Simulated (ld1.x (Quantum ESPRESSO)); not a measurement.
# Se: generating and testing a TM potential

Task: generate the file, and judge it by its errors in other configurations, its logarithmic derivatives, its ghosts and its cutoff.

Method: ld1.x (Quantum ESPRESSO) 7.5, PBE, scalar-relativistic.

### Step 1. Settings

The settings as typed:

```
element                 : selenium (Se, Z = 34)
type                    : norm-conserving Troullier–Martins (Kleinman–Bylander form)
frozen core             : [Ar] 3d10
valence charge          : 6
reference configuration : 4s2 4p3 (charge +1)
partial waves           : 4s (bound): rc 1.05 bohr; 4p (bound): rc 1.85 bohr; 4d channel at 0.1 Ry: rc 1.45 bohr
local potential         : the d channel
core correction         : not asked for
```

The outer shells as boxes (Hund's rule for the drawing; the calculation is spin-unpolarised):

```
[Ar] core
3d [↑↓][↑↓][↑↓][↑↓][↑↓]
4s [↑↓]
4p [↑ ][↑ ][↑ ]
```

An earlier all-electron run gives the scale for the radii.

All-electron outer shells of the reference configuration (PBE, scalar-relativistic, ld1.x):

| shell | level (eV) | outermost node (bohr) | outermost maximum (bohr) |
| --- | --- | --- | --- |
| 3d | -63.61 | – | 0.45 |
| 4s | -26.86 | 0.70 | 1.49 |
| 4p | -15.41 | 0.74 | 1.75 |
| 4d | -3.47 | 0.86 | 3.44 |

### Step 2. Generation

Se.in reads:

```
 &input
   title='Se', zed=34., rel=1, dft='PBE', iswitch=3,
   config='[Ar] 3d10 4s2 4p3 4d-2',
   nld=3, rlderiv=2.00, eminld=-4.0, emaxld=5.0, deld=0.02
 /
 &inputp
   pseudotype=2, tm=.true., lloc=2,
   nlcc=.false.,
   file_pseudopw='Se.UPF', file_wfcaegen='ae.wfc', file_wfcncgen='nc.wfc', file_beta='beta', file_chi='chi'
 /
3
4S  1  0   2.00   0.00  1.05  1.05  0.0
4P  2  1   3.00   0.00  1.85  1.85  0.0
4D  3  2  -2.00   0.10  1.45  1.45  0.0
 &test
   configts(1)='4s2 4p3'
 /
```

Started as:

```console
$ ld1.x < Se.in > Se.out
```

What the program wrote to Se.out (without the banner and most projector matrices):

```text
     Program LD1 v.7.5
     --------------------------- All-electron run ----------------------------

     Se
     scalar relativistic calculation

     atomic number is 34.00
     dft =PBE   lsd =0 sic =0 latt =0  beta=0.20 tr2=1.0E-14
     Exchange-correlation= PBE
                           (   1   4   3   4   0   0   0)
     mesh =1211 r(mesh) =  99.34906 a.u. xmin = -7.00 dx = 0.01250
     1 Ry =  13.60569312 eV, c = 137.03599908

     n l     nl                  e(Ry)          e(Ha)          e(eV)
     1 0     1S 1( 2.00)      -919.8926      -459.9463    -12515.7760
     2 0     2S 1( 2.00)      -118.9025       -59.4513     -1617.7511
     2 1     2P 1( 6.00)      -104.6751       -52.3375     -1424.1767
     3 0     3S 1( 2.00)       -16.4649        -8.2324      -224.0162
     3 1     3P 1( 6.00)       -12.0157        -6.0078      -163.4816
     3 2     3D 1(10.00)        -4.6752        -2.3376       -63.6095
     4 0     4S 1( 2.00)        -1.9741        -0.9870       -26.8586
     4 1     4P 1( 3.00)        -1.1324        -0.5662       -15.4065

     final scf error:  6.0E-15 reached in  42 iterations

     Etot =   -4859.133820 Ry,   -2429.566910 Ha,  -66111.883602 eV

     Ekin =    4958.464064 Ry,    2479.232032 Ha,   67463.340421 eV
     Encl =  -11689.664758 Ry,   -5844.832379 Ha, -159045.991409 eV
     Eh   =    2047.085726 Ry,    1023.542863 Ha,   27852.020187 eV
     Exc  =    -175.018853 Ry,     -87.509426 Ha,   -2381.252802 eV

     normalization and overlap integrals

     s(1S/1S) =  1.000000  <r> =   0.0441  <r2> =    0.0026  r(max) =   0.0287
     s(2S/2S) =  1.000000  <r> =   0.1959  <r2> =    0.0453  r(max) =   0.1651
     s(2P/2P) =  1.000000  <r> =   0.1711  <r2> =    0.0359  r(max) =   0.1318
     s(3S/3S) =  1.000000  <r> =   0.5740  <r2> =    0.3793  r(max) =   0.5021
     s(3P/3P) =  1.000000  <r> =   0.5895  <r2> =    0.4077  r(max) =   0.5021
     s(3D/3D) =  1.000000  <r> =   0.6299  <r2> =    0.4961  r(max) =   0.4544
     s(4S/4S) =  1.000000  <r> =   1.7448  <r2> =    3.4774  r(max) =   1.4898
     s(4P/4P) =  1.000000  <r> =   2.1203  <r2> =    5.2098  r(max) =   1.7527

     ------------------------ End of All-electron run ------------------------

     --------------------- Generating NC pseudopotential ---------------------

      Generating local pot.: lloc=2, matching radius rcloc =   1.4500

      Wfc   4S  rcut= 1.050  Using Troullier-Martins method

      Wfc   4P  rcut= 1.866  Using Troullier-Martins method

     ------------------- End of pseudopotential generation -------------------

     [... the all-electron block is printed once more ...]


     Computing logarithmic derivative in   1.99852
     Computing logarithmic derivative in   1.99852
     Computing the partial wave expansion
     R is outside the sphere for l=    0 j= 0.00
     R is outside the sphere for l=    1 j= 0.00
       no projector for channel:   2

     ---------------------- Testing the pseudopotential ----------------------

     Se
     scalar relativistic calculation

     atomic number is 34.00   valence charge is  6.00
     dft =PBE   lsd =0 sic =0 latt =0  beta=0.20 tr2=1.0E-14
     mesh =1211 r(mesh) =  99.34906 xmin = -7.00 dx = 0.01250

     n l     nl             e AE (Ry)        e PS (Ry)    De AE-PS (Ry)
     1 0     4S   1( 2.00)       -1.97407       -1.97404       -0.00003
     2 1     4P   1( 3.00)       -1.13236       -1.13236        0.00000

     eps = 1.4E-16  iter =  6

     Etot =   -4859.133820 Ry,   -2429.566910 Ha,  -66111.883602 eV
     Etotps =   -17.837196 Ry,      -8.918598 Ha,    -242.687416 eV

     Ekin =       6.489727 Ry,       3.244863 Ha,      88.297227 eV
     Encl =     -32.608422 Ry,     -16.304211 Ha,    -443.660189 eV
     Ehrt =      11.445393 Ry,       5.722696 Ha,     155.722499 eV
     Ecxc =      -3.290758 Ry,      -1.645379 Ha,     -44.773045 eV
     Epseu=       0.126865 Ry,       0.063433 Ha,       1.726092 eV

     ---------------------- End of pseudopotential test ----------------------
```

Wall time 1.8 s (1 thread, shared host). (Generation and the later configuration tests together.)

Partial waves on a coarse radial grid (AE all-electron, PS pseudo):

```tsv
r (bohr)	4p AE	4p PS	4s AE	4s PS
0.093	0.2043	0.0040	0.1878	0.1459
0.185	0.0635	0.0159	0.1648	0.2520
0.278	-0.1786	0.0358	-0.1655	0.2975
0.370	-0.3160	0.0634	-0.3794	0.2872
0.463	-0.3299	0.0991	-0.4049	0.2511
0.555	-0.2563	0.1421	-0.2941	0.2214
0.648	-0.1342	0.1928	-0.1125	0.2169
0.740	0.0049	0.2497	0.0871	0.2492
0.833	0.1456	0.3127	0.2796	0.3292
0.925	0.2748	0.3790	0.4457	0.4512
1.018	0.3899	0.4476	0.5829	0.5829
1.110	0.4867	0.5143	0.6876	0.6876
1.203	0.5671	0.5774	0.7643	0.7643
1.295	0.6303	0.6325	0.8145	0.8145
1.388	0.6790	0.6784	0.8433	0.8433
1.480	0.7137	0.7129	0.8535	0.8535
1.573	0.7367	0.7363	0.8488	0.8488
1.665	0.7491	0.7490	0.8325	0.8325
1.758	0.7526	0.7526	0.8068	0.8068
1.850	0.7485	0.7485	0.7746	0.7746
1.943	0.7382	0.7382	0.7373	0.7373
2.035	0.7229	0.7229	0.6973	0.6973
2.128	0.7033	0.7033	0.6551	0.6551
2.220	0.6809	0.6809	0.6126	0.6126
2.313	0.6558	0.6558	0.5698	0.5698
2.405	0.6294	0.6294	0.5283	0.5283
```

### Step 3. Testing the new file in other configurations

Se.test.in reads:

```
 &input
   title='Se', zed=34., rel=1, dft='PBE', iswitch=2,
   config='[Ar] 3d10 4s2 4p3 4d-2'
 /
 &test
   file_pseudo='Se.UPF', nconf=8,
   configts(1)='4s2 4p3',
   configts(2)='4s2 4p4',
   configts(3)='4s2 4p2',
   configts(4)='4s2 4p1',
   configts(5)='4s2 4p4.3',
   configts(6)='4s2 4p0',
   configts(7)='4s1 4p5',
   configts(8)='4s2 4p3.5'
 /
```

Started as:

```console
$ ld1.x < Se.test.in > Se.test.out
```

Se.test.out, the pseudopotential blocks:

```text
     ---------------------- Testing the pseudopotential ----------------------

     Se
     scalar relativistic calculation

     atomic number is 34.00   valence charge is  6.00
     dft =PBE   lsd =0 sic =0 latt =0  beta=0.20 tr2=1.0E-14
     mesh =1211 r(mesh) =  99.34906 xmin = -7.00 dx = 0.01250

     n l     nl             e AE (Ry)        e PS (Ry)    De AE-PS (Ry)
     1 0     4S   1( 2.00)       -1.97407       -1.97404       -0.00003
     2 1     4P   1( 3.00)       -1.13236       -1.13236        0.00000

     eps = 2.5E-16  iter =  6

     Etot =   -4859.133820 Ry,   -2429.566910 Ha,  -66111.883602 eV
     Etotps =   -17.837196 Ry,      -8.918598 Ha,    -242.687417 eV

     Ekin =       6.489726 Ry,       3.244863 Ha,      88.297226 eV
     Encl =     -32.608422 Ry,     -16.304211 Ha,    -443.660189 eV
     Ehrt =      11.445393 Ry,       5.722696 Ha,     155.722499 eV
     Ecxc =      -3.290758 Ry,      -1.645379 Ha,     -44.773045 eV
     Epseu=       0.126865 Ry,       0.063433 Ha,       1.726092 eV

     ---------------------- End of pseudopotential test ----------------------

     ---------------------- Testing the pseudopotential ----------------------

     Se
     [...]
     n l     nl             e AE (Ry)        e PS (Ry)    De AE-PS (Ry)
     1 0     4S   1( 2.00)       -1.27058       -1.26966       -0.00092
     2 1     4P   1( 4.00)       -0.47858       -0.47831       -0.00027

     eps = 1.7E-15  iter = 13

     Etot =   -4859.930912 Ry,   -2429.965456 Ha,  -66122.728588 eV
     Etotps =   -18.634227 Ry,      -9.317113 Ha,    -253.531572 eV
     dEtot_ae =      -0.797092 Ry
     dEtot_ps =      -0.797031 Ry,   Delta E=      -0.000061 Ry

     [...]
     ---------------------- End of pseudopotential test ----------------------

     ---------------------- Testing the pseudopotential ----------------------

     Se
     [...]
     n l     nl             e AE (Ry)        e PS (Ry)    De AE-PS (Ry)
     1 0     4S   1( 2.00)       -2.76610       -2.76787        0.00178
     2 1     4P   1( 2.00)       -1.87154       -1.87230        0.00076

     eps = 1.1E-15  iter =  9

     Etot =   -4857.638255 Ry,   -2428.819128 Ha,  -66091.535400 eV
     Etotps =   -16.341034 Ry,      -8.170517 Ha,    -222.331092 eV
     dEtot_ae =       1.495565 Ry
     dEtot_ps =       1.496162 Ry,   Delta E=      -0.000597 Ry

     [...]
     ---------------------- End of pseudopotential test ----------------------

     ---------------------- Testing the pseudopotential ----------------------

     Se
     [...]
     n l     nl             e AE (Ry)        e PS (Ry)    De AE-PS (Ry)
     1 0     4S   1( 2.00)       -3.62504       -3.62834        0.00330
     2 1     4P   1( 1.00)       -2.67637       -2.67717        0.00079

     eps = 2.7E-15  iter = 16

     Etot =   -4855.369484 Ry,   -2427.684742 Ha,  -66060.667194 eV
     Etotps =   -14.070965 Ry,      -7.035482 Ha,    -191.445228 eV
     dEtot_ae =       3.764337 Ry
     dEtot_ps =       3.766231 Ry,   Delta E=      -0.001895 Ry

     [...]
     ---------------------- End of pseudopotential test ----------------------

     ---------------------- Testing the pseudopotential ----------------------

     Se
     [...]
     n l     nl             e AE (Ry)        e PS (Ry)    De AE-PS (Ry)
     1 0     4S   1( 2.00)       -1.08231       -1.08132       -0.00099
     2 1     4P   1( 4.30)       -0.30396       -0.30372       -0.00024

     eps = 3.7E-15  iter = 13

     Etot =   -4860.047981 Ry,   -2430.023990 Ha,  -66124.321392 eV
     Etotps =   -18.751238 Ry,      -9.375619 Ha,    -255.123587 eV
     dEtot_ae =      -0.914161 Ry
     dEtot_ps =      -0.914042 Ry,   Delta E=      -0.000119 Ry

     [...]
     ---------------------- End of pseudopotential test ----------------------

     ---------------------- Testing the pseudopotential ----------------------

     Se
     [...]
     n l     nl             e AE (Ry)        e PS (Ry)    De AE-PS (Ry)
     1 0     4S   1( 2.00)       -4.53649       -4.53596       -0.00053
     2 1     4P   1( 0.00)       -3.53323       -3.52852       -0.00471

     eps = 8.9E-15  iter = 16

     Etot =   -4852.269044 Ry,   -2426.134522 Ha,  -66018.483566 eV
     Etotps =   -10.971115 Ry,      -5.485558 Ha,    -149.269625 eV
     dEtot_ae =       6.864776 Ry
     dEtot_ps =       6.866081 Ry,   Delta E=      -0.001305 Ry

     [...]
     ---------------------- End of pseudopotential test ----------------------

     ---------------------- Testing the pseudopotential ----------------------

     Se
     [...]
     n l     nl             e AE (Ry)        e PS (Ry)    De AE-PS (Ry)
     1 0     4S   1( 1.00)       -1.33128       -1.32584       -0.00543  !
     2 1     4P   1( 5.00)       -0.52385       -0.52384       -0.00001

     eps = 4.1E-15  iter = 22

     Etot =   -4859.131139 Ry,   -2429.565570 Ha,  -66111.847122 eV
     Etotps =   -17.836996 Ry,      -8.918498 Ha,    -242.684700 eV
     dEtot_ae =       0.002681 Ry
     dEtot_ps =       0.000200 Ry,   Delta E=       0.002482 Ry

     [...]
     ---------------------- End of pseudopotential test ----------------------

     ---------------------- Testing the pseudopotential ----------------------

     Se
     [...]
     n l     nl             e AE (Ry)        e PS (Ry)    De AE-PS (Ry)
     1 0     4S   1( 2.00)       -1.60936       -1.60875       -0.00061
     2 1     4P   1( 3.50)       -0.79310       -0.79289       -0.00021

     eps = 7.4E-15  iter = 12

     Etot =   -4859.614169 Ry,   -2429.807084 Ha,  -66118.419074 eV
     Etotps =   -18.317559 Ry,      -9.158779 Ha,    -249.223086 eV
     dEtot_ae =      -0.480348 Ry
     dEtot_ps =      -0.480363 Ry,   Delta E=       0.000014 Ry

     [...]
     ---------------------- End of pseudopotential test ----------------------
```

Excitation and ionisation energies from 4s2 4p3, with the error of the potential.

| valence configuration | charge | ΔE all-electron (eV) | error AE − PS (meV) |
| --- | --- | --- | --- |
| 4s2 4p4 | 0 | -10.845 | -0.8 |
| 4s2 4p2 | +2 | 20.348 | -8.1 |
| 4s2 4p1 | +3 | 51.216 | -26 |
| 4s2 4p4.3 | -0.3 | -12.438 | -1.6 |
| 4s2 4p0 | +4 | 93.400 | -18 |
| 4s1 4p5 | 0 | 0.036 | +34 |
| 4s2 4p3.5 | +0.5 | -6.535 | +0.2 |

### Step 4. Logarithmic derivatives

Taken from the files of the generation run. The phase is arctan(r·u′/u) with u = r·R, unwrapped, with energies in Ry. A pole is an energy at which the radial function vanishes at the test radius. The pseudo phase is shifted by a multiple of π to meet the all-electron one at the reference energy. Levels narrower than the energy grid can be missing from the poles. The last column is the largest difference on the grid between −1 and +1 Ry.

```tsv
channel	radius (bohr)	reference (Ry)	poles AE	poles PS	window around the reference with phases within 0.05 rad (Ry)	largest difference near zero (rad)
s	2.00	-1.97	0.15	0.15, 0.68	below 0.6	3.123
p	2.00	-1.13	1.77	1.77	the whole range	0.000
d	2.00	0.10	4.53	2.65	below 0.8	0.044
```

Phases (rad) along the scan:

```tsv
E (Ry)	s AE	s PS	p AE	p PS
-4.00	1.093	1.095	1.214	1.214
-3.52	0.961	0.962	1.165	1.164
-3.04	0.691	0.693	1.092	1.091
-2.56	0.069	0.070	0.974	0.973
-2.08	-0.753	-0.753	0.755	0.755
-1.60	-1.175	-1.174	0.301	0.300
-1.12	-1.365	-1.365	-0.443	-0.443
-0.64	-1.470	-1.469	-0.982	-0.982
-0.16	-1.538	-1.536	-1.243	-1.243
0.32	-1.587	-1.589	-1.381	-1.381
0.80	-1.627	-4.750	-1.466	-1.466
1.28	-1.662	-4.792	-1.525	-1.525
1.76	-1.696	-4.824	-1.570	-1.570
2.24	-1.730	-4.854	-1.607	-1.607
2.72	-1.767	-4.886	-1.640	-1.639
3.20	-1.810	-4.920	-1.672	-1.670
3.68	-1.864	-4.959	-1.704	-1.701
4.16	-1.936	-5.008	-1.738	-1.734
4.64	-2.042	-5.070	-1.777	-1.771
```

### Step 5. Cutoff and ghost test in a Bessel basis

This step uses the generator's waves and projectors in a separate script. Basis: spherical Bessel functions vanishing at 20 bohr, q² up to the cutoff; potential fixed at the reference.

All-electron valence levels (Ry): 4s -1.9741, 4p -1.1324. The lowest levels of each channel (Ry) by cutoff; the last column sums, over occupied levels, occupation times the distance from the level at 400 Ry. A positive value at high cutoff is not a bound level.

```tsv
cutoff (Ry)	s #1	p #1	p #2	d #1	f #1	Σ f·Δε (mRy)
8	-1.7968	-1.1378	-0.2439	-0.2436	-0.0502	370.5
25	-1.9055	-12.6936	-1.1318	-0.2444	-0.0502	138.4
50	-1.9443	-39.2209	-1.1323	-0.2485	-0.0502	59.5
90	-1.9693	-41.2555	-1.1324	-0.2544	-0.0502	9.3
100	-1.9693	-41.2650	-1.1324	-0.2547	-0.0502	9.3
180	-1.9714	-41.3408	-1.1324	-0.2554	-0.0502	5.0
300	-1.9735	-41.3687	-1.1324	-0.2554	-0.0502	0.8
400	-1.9739	-41.3700	-1.1324	-0.2554	-0.0502	0.0
```

The sum stays within 10 mRy from 90 Ry and within 1 mRy from 300 Ry. The sum leaves out empty levels, which can need more. Ghost test: ghost state, bound below the all-electron valence or empty levels of the same l: p at -562.9 eV.

### Step 6. Outcome

```
                                                quantity                 value
               cutoffs for 10 and 1 mRy, occupied levels      90 Ry and 300 Ry
                                            bound ghosts       p at -562.87 eV
                            largest test error (AE − PS)  +34 meV, for 4s1 4p5
largest phase difference near zero energy, channels read             3.123 rad
```

It has a bound ghost (p), a state that the atom doesn't have, and that rules the file out. The worst unpolarised test, 4s1 4p5, is off by 34 meV on 0.0 eV; by total energies transferability rates as fair. It counts as hard, with 90 Ry needed at the looser tolerance. The tighter tolerance needs 300 Ry, and converged work needs a cutoff nearer that. The slowest occupied level is 4s: taken alone it needs 300 Ry to come within 1 mRy, against 25 Ry for 4p. Near zero energy the largest phase difference among the channels read is 3.12 rad, in the s channel. A step near π is an extra or missing state, not a misfit of shape. The pseudo curves have a pole with no partner nearby in the atom's: s at 0.68 Ry. At positive energy that is a spurious or a displaced resonance. These are tests on the free atom; a crystal test is still owed.
